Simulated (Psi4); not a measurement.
# TPSSh/6-31G(d) (spherical functions) run of CH7GaSi (SMILES [CH3][GaH][SiH3])

Aim: the energy change on altering one bond length of CH7GaSi at TPSSh/6-31G* (spherical functions), from 2 runs. 

The calculation is run with Psi4 1.11.

4 further runs of the same task are left out: 4 set aside as unsound or not needed.

### Step 1. The structure to begin with

CH7GaSi: 10 atoms, total charge 0, spin state singlet. SMILES: `[CH3][GaH][SiH3]`. The coordinates come from a PBE0-D4/def2-TZVP relaxation.

Bond lengths: C1–Ga2 1.971 Å, Ga2–Si3 2.419 Å, C1–H4 1.090 Å, C1–H5 1.094 Å, C1–H6 1.093 Å, Ga2–H7 1.578 Å, Si3–H8 1.492 Å, Si3–H9 1.489 Å, Si3–H10 1.492 Å. Some angles: C1–Ga2–Si3 120.8°, C1–Ga2–H7 118.1°, Si3–Ga2–H7 121.0°, Ga2–C1–H4 113.1°, Ga2–C1–H5 109.2°, Ga2–C1–H6 110.1°, Ga2–Si3–H8 110.2°, Ga2–Si3–H9 114.2°, Ga2–Si3–H10 110.2°, H4–C1–H5 108.5°.

### Step 2. Energy and gradient at TPSSh/6-31G(d) (spherical functions)

job.in

```
memory 2.2 GB

molecule molecule1 {
  C     -1.123300     1.394100    -0.619200
  Ga     0.561500     0.659300     0.093300
  Si     0.786700    -1.705300     0.550700
  H     -1.924300     0.656600    -0.670400
  H     -0.947000     1.785400    -1.626000
  H     -1.454200     2.236500    -0.005700
  H      1.759600     1.654600     0.346000
  H      0.531000    -2.496200    -0.688800
  H      2.125000    -2.100900     1.069700
  H     -0.231700    -2.135100     1.553300
  units angstrom
  symmetry c1
  no_reorient
  no_com
}

set basis 6-31G*
set puream true
set e_convergence 1e-09
set d_convergence 1e-08
set scf_type pk
set dft_radial_points 99
set dft_spherical_points 590

result, w = gradient("tpssh", return_wfn=True)
```

Run with:

```
$ psi4 job.in job.out -n 1
```

job.out, shortened:

```text
[...]
  Running in c1 symmetry.
[...]
  Nuclear repulsion =  238.583028564977326
[...]
  Multiplicity = 1
[...]
  Nalpha       = 29
  Nbeta        = 29
[...]
    Number of basis functions: 78
[...]
   @RKS iter   1: -2254.24540156025068   -1.58989e+00   3.88539e-02 ADIIS/DIIS
[...]
   @RKS iter  12: -2256.35807263138213   -9.54969e-12   8.95411e-09 DIIS
[...]
    Orbital Energies [Eh]
    ---------------------
    Doubly Occupied:
       1A   -372.290090     2A    -65.964569     3A    -45.758335
       4A    -40.487413     5A    -40.483284     6A    -40.482706
       7A    -10.103112     8A     -5.453131     9A     -5.201578
      10A     -3.737891    11A     -3.726221    12A     -3.724826
      13A     -3.548512    14A     -3.548313    15A     -3.547977
      16A     -0.782821    17A     -0.777700    18A     -0.776861
      19A     -0.773697    20A     -0.770457    21A     -0.661696
      22A     -0.515008    23A     -0.405090    24A     -0.382538
      25A     -0.381021    26A     -0.332908    27A     -0.332560
      28A     -0.273453    29A     -0.247387
[...]
  @RKS Final Energy: -2256.35807263138213
   => Energetics <=
    Nuclear Repulsion Energy =            238.5830285649773259
    One-Electron Energy =               -3615.2286850696914371
    Two-Electron Energy =                1214.1164693427299426
    DFT Exchange-Correlation Energy =     -93.8288854693977470
    Empirical Dispersion Energy =           0.0000000000000000
    VV10 Nonlocal Energy =                  0.0000000000000000
    Total Energy =                      -2256.3580726313821287
[...]
 Multipole Moments:
 ------------------------------------------------------------------------------------
     Multipole            Electronic (a.u.)      Nuclear  (a.u.)        Total (a.u.)
 ------------------------------------------------------------------------------------
 L = 1.  Multiply by 2.5417464519 to convert [e a0] to [Debye]
 Dipole X            :        -40.9688988           40.7026220           -0.2662767
 Dipole Y            :         -8.3024806            8.5597035            0.2572229
 Dipole Z            :        -13.1098445           12.9729699           -0.1368747
 Magnitude           :                                                    0.3947171
[...]
  -Total Gradient:
     Atom            X                  Y                   Z
    ------   -----------------  -----------------  -----------------
       1        0.000492359210    -0.000818630714     0.000305439209
       2       -0.000249842023     0.001171335286    -0.000328894197
       3       -0.000660600144     0.001309204078    -0.000400858011
       4        0.001678554058     0.001637142806     0.000043399089
       5       -0.000561190346    -0.000718689706     0.002293669361
       6        0.000644239847    -0.001730755084    -0.001565873439
       7       -0.001273134618    -0.001064787353    -0.000258781983
       8       -0.000197450232    -0.000178379133    -0.000946323104
       9        0.000849182798     0.000308610168     0.000237414059
      10       -0.000717873659     0.000073961932     0.000624086205
[...]
```

Wall time 38 s (1 thread of Intel Xeon 6975P-C (Granite Rapids), shared host); peak memory 1.5 GiB.

### Step 3. The distorted shape at the same level

ch7gasi.xyz

```xyz
10
CH7GaSi
C     -1.024034     1.141391    -0.803242
Ga     0.660766     0.406591    -0.090742
Si     0.885966    -1.958009     0.366658
H     -1.825034     0.403891    -0.854442
H     -0.847734     1.532691    -1.810042
H     -1.454200     2.236500    -0.005700
H      1.858866     1.401891     0.161958
H      0.630266    -2.748909    -0.872842
H      2.224266    -2.353609     0.885658
H     -0.132434    -2.387809     1.369258
```

ch7gasi.py

```python
import psi4

psi4.set_memory('2200 MB')
psi4.set_num_threads(1)
psi4.core.set_output_file('ch7gasi.out', False)

with open('ch7gasi.xyz') as f:
    atoms = ''.join(f.readlines()[2:])
mol = psi4.geometry('0 1\n' + atoms + 'symmetry c1\nno_reorient\nno_com')

options = {'basis': '6-31G*', 'puream': True, 'e_convergence': 1e-09, 'd_convergence': 1e-08, 'scf_type': 'pk', 'dft_radial_points': 99, 'dft_spherical_points': 590}
psi4.set_options(options)

energy_value, wavefunction = psi4.gradient('TPSSH', return_wfn=True)
psi4.oeprop(wavefunction, 'QUADRUPOLE', 'MULLIKEN_CHARGES', 'LOWDIN_CHARGES')
print('gradient / Eh bohr^-1')
print(energy_value.np.round(6))
print(f'energy = {wavefunction.energy():.10f} Eh')
```

Run with:

```
$ python ch7gasi.py
```

ch7gasi.out, shortened:

```text
[...]
  Running in c1 symmetry.
[...]
  Nuclear repulsion =  237.186872883166757
[...]
  Multiplicity = 1
[...]
  Nalpha       = 29
  Nbeta        = 29
[...]
    Number of basis functions: 78
[...]
   @RKS iter   1: -2254.17420967708358   -1.62141e+00   3.89166e-02 DIIS/ADIIS
[...]
   @RKS iter  13: -2256.32214098453369   -9.09495e-13   1.46539e-09 DIIS
[...]
  @RKS Final Energy: -2256.32214098453369
   => Energetics <=
    Nuclear Repulsion Energy =            237.1868728831667568
    One-Electron Energy =               -3612.3745688065710056
    Two-Electron Energy =                1212.6103842723264279
    DFT Exchange-Correlation Energy =     -93.7448293334561242
    Empirical Dispersion Energy =           0.0000000000000000
    VV10 Nonlocal Energy =                  0.0000000000000000
    Total Energy =                      -2256.3221409845336893
[...]
  -Total Gradient:
     Atom            X                  Y                   Z
    ------   -----------------  -----------------  -----------------
       1        0.019971562132    -0.056931920282    -0.042315249689
       2        0.000231259699    -0.001826349736    -0.002796283783
       3       -0.000050116298     0.001726146548    -0.000344003347
       4        0.004587212011    -0.002912773304    -0.003484949457
       5        0.001866332135    -0.006148695708    -0.000775555327
       6       -0.025322564920     0.067055591377     0.049524271788
       7       -0.001119132465    -0.000800676799     0.000147049583
       8       -0.000238584696    -0.000201399456    -0.000964828823
       9        0.000845049824    -0.000009116098     0.000330930957
      10       -0.000767011361     0.000036975882     0.000683396258
[...]
  Mulliken Charges: (a.u.)
   Center  Symbol    Alpha    Beta     Spin     Total
       1     C     3.27008  3.27008  0.00000 -0.54017
       2    GA    15.48351 15.48351  0.00000  0.03298
       3    SI     6.88515  6.88515  0.00000  0.22970
       4     H     0.40602  0.40602  0.00000  0.18796
       5     H     0.40533  0.40533  0.00000  0.18935
       6     H     0.45048  0.45048  0.00000  0.09903
       7     H     0.48987  0.48987  0.00000  0.02026
       8     H     0.53699  0.53699  0.00000 -0.07399
       9     H     0.53628  0.53628  0.00000 -0.07257
      10     H     0.53628  0.53628  0.00000 -0.07256
[...]
```

The script printed:

```text
gradient / Eh bohr^-1
[[ 1.9972e-02 -5.6932e-02 -4.2315e-02]
 [ 2.3100e-04 -1.8260e-03 -2.7960e-03]
 [-5.0000e-05  1.7260e-03 -3.4400e-04]
 [ 4.5870e-03 -2.9130e-03 -3.4850e-03]
 [ 1.8660e-03 -6.1490e-03 -7.7600e-04]
 [-2.5323e-02  6.7056e-02  4.9524e-02]
 [-1.1190e-03 -8.0100e-04  1.4700e-04]
 [-2.3900e-04 -2.0100e-04 -9.6500e-04]
 [ 8.4500e-04 -9.0000e-06  3.3100e-04]
 [-7.6700e-04  3.7000e-05  6.8300e-04]]
energy = -2256.3221409845 Eh
```

Wall time 39 s (1 thread of Intel Xeon 6975P-C (Granite Rapids), shared host); peak memory 1.5 GiB.

### Step 4. Summary of results

At TPSSh/6-31G* (spherical functions):

```
                                                         quantity           value
                                        first shape: total energy  -2256.35807 Eh
                                       first shape: dipole moment          1.00 D
                                         first shape: HOMO energy        -6.73 eV
                                         first shape: LUMO energy        -2.01 eV
                                       first shape: HOMO–LUMO gap         4.72 eV
                            first shape: largest force on an atom      0.127 eV/Å
                                    distorted shape: total energy  -2256.32214 Eh
                                   distorted shape: dipole moment          0.82 D
                                     distorted shape: HOMO energy        -6.76 eV
                                     distorted shape: LUMO energy        -2.06 eV
                                   distorted shape: HOMO–LUMO gap         4.70 eV
                        distorted shape: largest force on an atom      4.480 eV/Å
energy change with the C1–H6 bond stretched from 1.093 to 1.421 Å        0.978 eV
```

In words: With the C1–H6 bond stretched from 1.093 to 1.421 Å the energy rises by 0.98 eV (94.3 kJ/mol). The first shape isn't relaxed at this level, so the change isn't measured from a minimum.
